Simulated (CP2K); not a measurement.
# CH4InS (SMILES [CH3][In][SH]), run twice

Wanted: the energy of CH4InS, PM6.

The results are computed with CP2K 2026.2.

## 1. Starting point

CH4InS: 7 atoms, total charge 0, spin state doublet. As SMILES, `[CH3][In][SH]`. All atoms were displaced at random from a relaxed shape.

Bond lengths: C1–In2 2.295 Å, In2–S3 2.454 Å, C1–H4 1.082 Å, C1–H5 1.243 Å, C1–H6 1.202 Å, S3–H7 1.446 Å. Angles: C1–In2–S3 112.9°, In2–C1–H4 105.4°, In2–C1–H5 101.8°, In2–C1–H6 109.5°, In2–S3–H7 94.7°, H4–C1–H5 119.3°, H4–C1–H6 105.6°, H5–C1–H6 114.5°.

## 2. Try one

molecule.xyz reads:

```xyz
7

C      1.963200    -1.639400     1.139600
In     0.075600    -0.066300     1.457300
S      1.913200    -1.639400     1.139600
H     -1.220100    -0.139500    -0.947400
H     -0.052100     1.214500    -0.953100
H     -1.643300     1.409800    -0.156300
H      1.826400    -1.561400    -0.200700
```

run.inp reads:

```
&GLOBAL
  PROJECT_NAME run
  RUN_TYPE ENERGY
  PRINT_LEVEL MEDIUM
&END
&FORCE_EVAL
  METHOD Quickstep
  &DFT
    CHARGE 0
    MULTIPLICITY 2
    UKS T
    &QS
      METHOD PM6
      EPS_DEFAULT 1.0E-10
      &SE
        &COULOMB
          CUTOFF [angstrom] 50
          RC_RANGE [angstrom] 0
        &END
        &EXCHANGE
          CUTOFF [angstrom] 50
          RC_RANGE [angstrom] 0
        &END
      &END
    &END
    &POISSON
      PERIODIC NONE
      POISSON_SOLVER ANALYTIC
    &END
    &SCF
      SCF_GUESS ATOMIC
      EPS_SCF 1.0E-07
      MAX_SCF 34
      &OT ON
        MINIMIZER DIIS
        PRECONDITIONER FULL_ALL
      &END
      &OUTER_SCF
        EPS_SCF 1.0E-07
        MAX_SCF 2
      &END
    &END
    # extra output
    &PRINT
      &MOMENTS
        PERIODIC F
        REFERENCE COM
        MAX_MOMENT 1
      &END
      &MO_CUBES
        NLUMO 3
        NHOMO -1
        WRITE_CUBE F
      &END
      &HIRSHFELD OFF
      &END
    &END
  &END
  &SUBSYS
    &CELL
      ABC [angstrom] 19.6 19 18.4
      PERIODIC NONE
    &END
    &TOPOLOGY
      COORD_FILE_NAME molecule.xyz
      COORD_FILE_FORMAT XYZ
      &CENTER_COORDINATES
      &END
    &END
  &END
&END
```

Run with:

```sh
$ OMP_NUM_THREADS=1 cp2k.psmp -i run.inp -o run.out
```

What it wrote:

```text
CP2K| version string:                                       CP2K version 2026.2
 CP2K| Input file name                                                   run.inp

 GLOBAL| Basis set file name                                           BASIS_SET
 GLOBAL| Potential file name                                           POTENTIAL
 GLOBAL| Coordinate file name                                       molecule.xyz
 GLOBAL| Method name                                                        CP2K
 GLOBAL| Project name                                                        run
 GLOBAL| Run type                                                         ENERGY
 GLOBAL| FFT library                                                       FFTW3
 GLOBAL| Diagonalization library                                       ScaLAPACK
 GLOBAL| Global print level                                               MEDIUM
 GLOBAL| Total number of message passing processes                             1
 GLOBAL| Number of threads for this process                                    1
 GLOBAL| CPU model name                                                  UNKNOWN

[... 114 lines left out ...]
 *** WARNING in particle_methods.F:720 :: The distance between the atoms 1 ***
[... 80 lines left out ...]
  Total energy [eV]:                                   *************************
[... 4 lines left out ...]
  outer SCF iter =    1 RMS gradient =   0.22E-02 energy =**********************
[... 27 lines left out ...]
  Total energy [eV]:                                   *************************
[... 4 lines left out ...]
  outer SCF iter =    2 RMS gradient =   0.40E-03 energy =**********************
[... 27 lines left out ...]
  Total energy [eV]:                                   *************************
[... 1 line left out ...]
  Atomic reference energy [eV]:                               406.38129734660401
  Heat of formation [kcal/mol]:                        *************************

  outer SCF iter =    3 RMS gradient =   0.33E-05 energy =**********************
  outer SCF loop FAILED to converge after    3 iterations or  102 steps

 *******************************************************************************
 *   ___                                                                       *
 *  /   \                                                                      *
 * [ABORT]                                                                     *
 *  \___/     SCF run NOT converged. To continue the calculation regardless,   *
 *    |             please set the keyword IGNORE_CONVERGENCE_FAILURE.         *
 *  O/|                                                                        *
 * /| |                                                                        *
 * / \                                                            qs_scf.F:702 *
 *******************************************************************************

 ===== Routine Calling Stack =====

            3 scf_env_do_scf
            2 qs_energies
            1 CP2K

Program received signal SIGABRT: Process abort signal.

Backtrace for this error:
#0  0x45fe895df957 in ???
#1  0x45fea9e94cac in __pthread_kill_implementation
#2  0x45fea9e3bfb7 in raise
#3  0x45fea9e25d37 in abort
#4  0x45fe89cb2d83 in ???
#5  0x45fe89cb4297 in ???
#6  0x45fe8ab899ab in ???
#7  0x45fe8ab93c7b in ???
#8  0x45fe8aa0555b in ???
#9  0x45fe8968a0cf in ???
#10  0x45fe89f6745f in ???
#11  0x45fe89f69d0b in ???
#12  0x45fe89680db3 in ???
#13  0x45fe8967ef13 in ???
#14  0x45fea9e26573 in __libc_start_call_main
#15  0x45fea9e26657 in __libc_start_main_impl
#16  0x45fe8967f06f in ???
#17  0xffffffffffffffff in ???
```

Wall time 2.7 s (1 thread of Arm Neoverse N1, shared host); peak memory 0.14 GiB.

## 3. What went wrong

No converged result was reached.

The log says `\___/     SCF run NOT converged. To continue the calculation regardless,`. Cause: two atoms lie on top of or far too near each other. As the program read them, the closest atoms are 0.05 Å apart, against 1.08 Å in the sound input.

## 4. Try two

molecule.xyz reads:

```xyz
7

C     -0.816766     0.694215    -0.433253
In     0.106689    -0.037666     1.535716
S      1.799288    -1.784107     1.207113
H     -1.260100    -0.183231    -0.886326
H      0.156265     1.238024    -0.983076
H     -1.733256     1.434242    -0.196016
H      1.878969    -1.602646    -0.224973
```

mol.inp reads:

```
&GLOBAL
  PROJECT_NAME mol
  RUN_TYPE ENERGY
  PRINT_LEVEL MEDIUM
&END GLOBAL
&FORCE_EVAL
  METHOD QUICKSTEP
  &DFT
    CHARGE 0
    MULTIPLICITY 2
    SPIN_POLARIZED T
    # Quickstep
    &QS
      METHOD PM6
      EPS_DEFAULT 1.0E-10
      &SE
        &COULOMB
          CUTOFF [angstrom] 50
          RC_RANGE [angstrom] 0
        &END COULOMB
        &EXCHANGE
          CUTOFF [angstrom] 50
          RC_RANGE [angstrom] 0
        &END EXCHANGE
      &END SE
    &END QS
    # cluster boundary conditions
    &POISSON
      PERIODIC NONE
      POISSON_SOLVER ANALYTIC
    &END POISSON
    # self-consistent field
    &SCF
      SCF_GUESS ATOMIC
      EPS_SCF 1.0E-07
      MAX_SCF 30
      &OT ON
        MINIMIZER DIIS
        PRECONDITIONER FULL_ALL
      &END OT
      &OUTER_SCF
        EPS_SCF 1.0E-07
        MAX_SCF 8
      &END OUTER_SCF
    &END SCF
    # extra output
    &PRINT
      &MOMENTS
        PERIODIC F
        REFERENCE COM
        MAX_MOMENT 1
      &END MOMENTS
      &MO_CUBES
        NLUMO 3
        NHOMO -1
        WRITE_CUBE F
      &END MO_CUBES
      &HIRSHFELD OFF
      &END HIRSHFELD
    &END PRINT
  &END DFT
  &SUBSYS
    &CELL
      ABC [angstrom] 19.6 19.2 18.5
      PERIODIC NONE
    &END CELL
    &TOPOLOGY
      COORD_FILE_NAME molecule.xyz
      COORD_FILE_FORMAT XYZ
      &CENTER_COORDINATES
      &END CENTER_COORDINATES
    &END TOPOLOGY
  &END SUBSYS
&END FORCE_EVAL
```

Run with:

```sh
$ OMP_NUM_THREADS=1 cp2k.psmp -i mol.inp -o mol.out
```

What it wrote:

```text
CP2K| version string:                                       CP2K version 2026.2
[...]
 GLOBAL| Method name                                                        CP2K
[...]
 GLOBAL| Run type                                                         ENERGY
[...]
                             - Atoms:                                          7
[...]
                             - Spherical basis functions:                     21
[...]
 Number of electrons:                                                          9
[...]
     1 OT DIIS     0.15E+00    0.0     0.16894583       -12.4502564171 -1.25E+01
[...]
    14 OT DIIS     0.15E+00    0.0     0.00000005       -14.8880594677 -6.35E-12
  *** SCF run converged in    14 steps ***
  Core-core repulsion energy [eV]:                            571.60190429822546
  Core Hamiltonian energy [eV]:                              -624.68193174779367
  Two-electron integral energy [eV]:                         -704.08934720951845
  Electronic energy [eV]:                                    -976.72660535255295
  Total energy [eV]:                                         -405.12470105432737
  Atomic reference energy [eV]:                               406.38129734660401
  Heat of formation [kcal/mol]:                                28.97780119933775
[...]
 SE_DIPOLE| Moment [Debye]          2.61864240      -2.99290843       0.62788165
 SE_DIPOLE| Derivative [a.u.]       0.00000000       0.00000000       0.00000000
 *** WARNING in qs_scf_post_se.F:140 :: Printing of MO cube files not ***
 *** implemented for Semi-Empirical method.                           ***
 ENERGY| Total FORCE_EVAL ( QS ) energy [hartree]            -14.888059467681828
[...]
```

It took 1.3 s on 1 thread of Arm Neoverse N1, shared host; peak memory 0.14 GiB.

## 5. Outcome

At PM6:

```
         quantity          value
     total energy   -14.88806 Eh
    dipole moment         4.03 D
heat of formation  29.0 kcal/mol
```

**Reading.** Mulliken charges run from -0.66 on S3 to +0.54 on In2.
